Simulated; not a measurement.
# RbGe2: a trial structure relaxed

Where does this trial cell of RbGe2 go when cell and atoms are let free?

Computed with an electronic-structure code (DFT PBE, scalar-relativistic, plane waves, PAW, unless a step's input says otherwise).

**1. The structure to begin with**

The structure is tetragonal, space group P4/mmm (No. 123). Conventional cell: a = 3.899 Å, b = 3.899 Å, c = 16.541 Å, α = 90.00°, β = 90.00°, γ = 90.00°. Around Rb (site symmetry 4mm) lie 8 Ge at 3.90 Å and 4 Rb at 3.90 Å. Around Ge (site symmetry 4mm) lie 4 Rb at 3.90 Å and 8 Ge at 3.90 Å. Around Ge (site symmetry 4/mmm) lie 12 Ge at 3.90 Å. Around Ge (site symmetry 4/mmm) lie 4 Ge at 3.90 Å and 8 Rb at 3.90 Å.

Structure file:

```cif
data_structure
_symmetry_space_group_name_H-M 'P 1'
_symmetry_Int_Tables_number 1
_cell_length_a 3.8989
_cell_length_b 3.8989
_cell_length_c 16.5415
_cell_angle_alpha 90.000
_cell_angle_beta 90.000
_cell_angle_gamma 90.000
_cell_volume 251.45
loop_
_atom_site_label
_atom_site_type_symbol
_atom_site_fract_x
_atom_site_fract_y
_atom_site_fract_z
_atom_site_occupancy
Rb1 Rb 0.50000 0.50000 0.16667 1
Rb2 Rb 0.50000 0.50000 0.83333 1
Ge1 Ge 0.00000 0.00000 0.66667 1
Ge2 Ge 0.50000 0.50000 0.50000 1
Ge3 Ge 0.00000 0.00000 0.33333 1
Ge4 Ge 0.00000 0.00000 0.00000 1
```

The cell is invented: ordered superstructure of fcc (P4/mmm, No. 123). Lengths come from tabulated atomic sizes and are only a guess.

**2. The guess as it stands, on a coarse mesh**

input.yaml reads:

```yaml
crystal:
  lattice:
    - [3.89886627, 0.0, 0.0]
    - [0.0, 3.89886627, 0.0]
    - [0.0, 0.0, 16.54148868]
  atoms:
    - { symbol: Rb, position: [0.5, 0.5, 0.16666667] }
    - { symbol: Rb, position: [0.5, 0.5, 0.83333333] }
    - { symbol: Ge, position: [0.0, 0.0, 0.66666667] }
    - { symbol: Ge, position: [0.5, 0.5, 0.5] }
    - { symbol: Ge, position: [0.0, 0.0, 0.33333333] }
    - { symbol: Ge, position: [0.0, 0.0, 0.0] }
basis:
  ecutwfc: 420
kpoints:
  mp_grid: { grid: [4, 4, 1] }
hamiltonian:
  xc: pbe
scf:
  occupations: { method: gaussian, width: 0.1 }
  lower_state_search: "off"
output:
  forces: true
  stress: true
  eigenvalues: true
```

Run with:

```sh
dft run input.yaml --threads 1 --pin off --max-ram 2048MiB --backend cpu --events-out ev --progress --plain --runs-dir out
```

The log of the run, cut to the lines that bear on the results:

```text
[...]
SCF converged after 10 iterations
Free energy (F): -23708.952379 eV
[...]
E sigma→0 (E₀):  -23708.920499 eV
Entropy (-TS):   -0.063760 eV (-10.627 meV/atom)
Fermi energy:    3.728544 eV
[...]
--- Forces (eV/Å), atoms counted from 1 ---
  atom   1  Rb     0.00000000     0.00000000    -0.11637145
  atom   2  Rb     0.00000000     0.00000000     0.11637145
  atom   3  Ge     0.00000000     0.00000000    -0.97657402
  atom   4  Ge     0.00000000    -0.00000000     0.00000000
  atom   5  Ge     0.00000000     0.00000000     0.97657402
  atom   6  Ge    -0.00000000    -0.00000000     0.00000000
[...]
--- Stress (GPa, compression-positive) ---
       -3.999346       0.000000       0.000000
        0.000000      -3.999346       0.000000
        0.000000       0.000000      -5.184751
  P = ⅓ Tr σ = -4.3945 GPa (-43.945 kbar)
--- Band table (eV; the first three rows and the last of 6) ---
[...]
```

It took 4.1 s on 1 thread of Arm Neoverse V2, shared host; peak memory 0.44 GiB.

The probe gives pressure -4.4 GPa, largest force 0.98 eV/Å, gap on this mesh none (metal). A cheap, loose relaxation comes first.

(Part 1 of 4 ends here.)
